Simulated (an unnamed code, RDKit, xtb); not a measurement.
# Isomers of C3H9BO2S, a sample narrowed down, part 2 of 2

Which of a sample of isomers of C3H9BO2S is the most stable in the gas at 298.15 K, and what are its properties? The sample is small against all isomers, and the most stable one of this formula need not be in it.

xtb, the unnamed code and PySCF; isolated molecules. Earlier steps stand in the parts before.

## Step 10: c359a at MP2/def2-TZVPP

The input, input.yaml:

```yaml
crystal:
  periodic: [false, false, false]
  atoms:
    - {symbol: C, position_ang: [0.933520, -1.989801, -2.379734]}
    - {symbol: C, position_ang: [0.503008, -0.539796, -2.230142]}
    - {symbol: C, position_ang: [-2.169727, -0.892019, 1.791635]}
    - {symbol: B, position_ang: [0.026320, -0.186298, 0.156151]}
    - {symbol: O, position_ang: [0.817621, -0.030038, -0.939820]}
    - {symbol: O, position_ang: [0.446850, 0.303246, 1.356805]}
    - {symbol: S, position_ang: [-1.592725, -1.037315, 0.060353]}
    - {symbol: H, position_ang: [2.011875, -2.095759, -2.183783]}
    - {symbol: H, position_ang: [0.729432, -2.346741, -3.401797]}
    - {symbol: H, position_ang: [0.384666, -2.632635, -1.674856]}
    - {symbol: H, position_ang: [1.031620, 0.097640, -2.956745]}
    - {symbol: H, position_ang: [-0.579303, -0.432980, -2.423261]}
    - {symbol: H, position_ang: [1.314081, 0.723408, 1.274690]}
    - {symbol: H, position_ang: [-2.280888, 0.161981, 2.077262]}
    - {symbol: H, position_ang: [-1.465318, -1.380234, 2.477347]}
    - {symbol: H, position_ang: [-3.145235, -1.393069, 1.846386]}
basis:
  gaussian: {orbitals: def2-TZVPP}
correlation: {method: mp2, frozen_orbitals: {H: 0, C: 1, O: 1, B: 1, S: 5}}
```

Command:

```sh
$ dft run input.yaml --threads 4 --pin off --max-ram 7830MiB --events-out events.jsonl --progress --plain --runs-dir runs
```

Standard output:

```text
Warning: RAYON_NUM_THREADS=4 ignored (pool sized by the plan → 4); use --threads N
Functional definition: HF
  name "HF"
  exchange = exact_x
  correlation = 0
2109 factors; integrals over basis functions are off by at most 1.2e-3 eV
mean field evaluation 1: about -18798.8851 eV, gradient 4.9e1 eV
mean field evaluation 2: about -18799.2446 eV, gradient 4.9e1 eV
mean field evaluation 4: about -18804.4188 eV, gradient 5.0e0 eV
mean field evaluation 8: about -18804.5041 eV, gradient 2.9e-1 eV
mean field -18804.50457558 eV, -691.0527970017 hartree, gradient 2.0e-6 eV, S^2 0.000000; 0 other end points of the search recorded, 0 dependent functions left out
11 core orbitals not correlated: weight in the atoms' cores, before any rotation towards them, 1.000 or more for the frozen orbitals, at most 0.000 for the correlated occupied ones
reference -18804.50457558 eV, -691.0527970017 hartree; 21, 21 occupied and 322, 322 virtual orbitals, 2109 factors
second order -34.62133690 eV of doubles, -0.00000000 eV of singles
Total energy: -18839.12591249 eV, -692.3251076657 hartree
```

It took 9.6 s on 4 threads of Arm Neoverse V1, shared host; peak memory 1.2 GiB.

## Step 11: c056c at CCSD(T)/def2-SVP

The input, input.yaml:

```yaml
crystal:
  periodic: [false, false, false]
  atoms:
    - symbol: C
      position_ang: [0.820152, -1.135871, 0.024399]
    - symbol: C
      position_ang: [0.217117, -1.875540, 1.212398]
    - symbol: C
      position_ang: [-1.627624, 0.208560, 1.705535]
    - symbol: B
      position_ang: [-1.675276, 0.981134, 0.317033]
    - symbol: O
      position_ang: [-2.055612, 0.347886, -0.824685]
    - symbol: O
      position_ang: [-1.343996, 2.301974, 0.286210]
    - symbol: S
      position_ang: [-1.574632, -1.616591, 1.501253]
    - symbol: H
      position_ang: [1.877194, -1.423205, -0.100535]
    - symbol: H
      position_ang: [0.795770, -0.045089, 0.170498]
    - symbol: H
      position_ang: [0.286903, -1.365085, -0.909709]
    - symbol: H
      position_ang: [0.307281, -2.965629, 1.082804]
    - symbol: H
      position_ang: [0.748472, -1.617903, 2.143613]
    - symbol: H
      position_ang: [-2.560747, 0.413624, 2.258431]
    - symbol: H
      position_ang: [-0.807534, 0.540562, 2.362253]
    - symbol: H
      position_ang: [-2.191924, -0.598551, -0.634456]
    - symbol: H
      position_ang: [-1.429235, 2.670838, -0.603735]
basis:
  gaussian: {orbitals: def2-SVP}
correlation: {method: ccsd_t, frozen_orbitals: {H: 0, C: 1, O: 1, B: 1, S: 5}}
```

Command:

```sh
$ dft run input.yaml --threads 4 --pin off --max-ram 7830MiB --events-out events.jsonl --progress --plain --runs-dir runs
```

Standard output (excerpt; [...] marks lines left out):

```text
Warning: RAYON_NUM_THREADS=4 ignored (pool sized by the plan → 4); use --threads N
[... 2 set-up lines as earlier in the session ...]
[...]
1465 factors; integrals over basis functions are off by at most 1.5e-3 eV
[...]
mean field -18791.14225117 eV, -690.5617406368 hartree, gradient 7.9e-6 eV, S^2 0.000000; 0 other end points of the search recorded, 0 dependent functions left out
11 core orbitals not correlated: weight in the atoms' cores, before any rotation towards them, 1.000 or more for the frozen orbitals, at most 0.000 for the correlated occupied ones
reference -18791.14225117 eV, -690.5617406368 hartree; 21, 21 occupied and 115, 115 virtual orbitals, 1465 factors
second order -27.72582618 eV of doubles, -0.00000000 eV of singles
cycle   1  -28.70089158 eV  change   -9.8e-1 eV  update   1.1e-1
[...]
cycle   9  -29.53475006 eV  change    1.2e-7 eV  update   1.3e-5
perturbative correction -0.84806068 eV, -0.0311656551 hartree
Total energy: -18821.52506191 eV, -691.6782883372 hartree
```

Wall time 37 s (4 threads of Arm Neoverse V1, shared host); peak memory 1.3 GiB.

## Step 12: Free energies and the winner

Energies in kcal/mol from c359a; G adds the thermal terms to the CCSD(T)/def2-SVP + MP2/def2-TZVPP - MP2/def2-SVP energy. The columns left of the relaxed level are at the tight-binding geometries.

```tsv
label	SMILES	spin	GFN2-xTB	HF/STO-3G	r2SCAN-D4/def2-SVP	B3LYP-D3(BJ)/def2-SVP	HF/def2-SVP	MP2/def2-SVP	CCSD(T)/def2-SVP + MP2/def2-TZVPP - MP2/def2-SVP	G	share at equilibrium	T1
c359a	CCOB(O)SC	singlet	0.0	0.0	0.0	0.0	0.0	0.0	0.0	0.0	98.4 %	0.011
c155c	CS[C@H](C)B(O)O	singlet	16.1	19.6	6.8	5.7	9.3	4.2	3.0	2.8	0.8 %	0.011
c056c	CCSCB(O)O	singlet	15.4	18.4	7.8	4.4	8.6	3.6	2.5	2.9	0.8 %	0.011
```

Lowest found: c359a, `CCOB(O)SC`, a singlet. Bond lengths: C1–C2 1.520 Å, C2–O5 1.423 Å, B4–O5 1.361 Å, B4–O6 1.363 Å, C3–S7 1.831 Å, B4–S7 1.832 Å, C1–H8 1.101 Å, C1–H9 1.102 Å, C1–H10 1.101 Å, C2–H11 1.102 Å, C2–H12 1.105 Å, O6–H13 0.967 Å, C3–H14 1.098 Å, C3–H15 1.098 Å, C3–H16 1.098 Å. Some angles: C1–C2–O5 111.6°, C2–O5–B4 124.1°, O5–B4–O6 119.3°, O5–B4–S7 121.7°, O6–B4–S7 119.1°, C3–S7–B4 101.1°, C1–C2–H11 110.6°, C1–C2–H12 110.6°, O5–C2–H11 106.5°, O5–C2–H12 109.9°.

```xyz
16

C     0.9335   -1.9898   -2.3797
C     0.5030   -0.5398   -2.2301
C    -2.1697   -0.8920    1.7916
B     0.0263   -0.1863    0.1562
O     0.8176   -0.0300   -0.9398
O     0.4469    0.3032    1.3568
S    -1.5927   -1.0373    0.0604
H     2.0119   -2.0958   -2.1838
H     0.7294   -2.3467   -3.4018
H     0.3847   -2.6326   -1.6749
H     1.0316    0.0976   -2.9567
H    -0.5793   -0.4330   -2.4233
H     1.3141    0.7234    1.2747
H    -2.2809    0.1620    2.0773
H    -1.4653   -1.3802    2.4773
H    -3.1452   -1.3931    1.8464
```

## Step 13: Summary of results

This closing draws on all 2 parts.

| quantity | value |
| --- | --- |
| lowest structure found | CCOB(O)SC, singlet |
| next finalist | CS[C@H](C)B(O)O, singlet, 2.8 kcal/mol higher in G |
| share at equilibrium, among the finalists | 98.4 % |
| funnel | 19 starts, 18 minima at GFN2-xTB, 8 screening runs, 3 relaxed, 3 ranked |

In words: The lowest structure found is `CCOB(O)SC`. The margin, 2.8 kcal/mol, is modest. GFN2-xTB, HF/STO-3G, r2SCAN-D4/def2-SVP, B3LYP-D3(BJ)/def2-SVP, HF/def2-SVP and MP2/def2-SVP already put its bonding pattern lowest among the structures in one piece. 4 minima inside the window were never screened. The search is not exhaustive (a finite list of starts, one conformer a finalist), so a lower isomer can't be ruled out. Only 5 drawn patterns were tried, so whole families of isomers are missing, and the result ranks this sample alone. The lowest isomer need not be the one that is made and kept in a bottle, which depends on barriers.
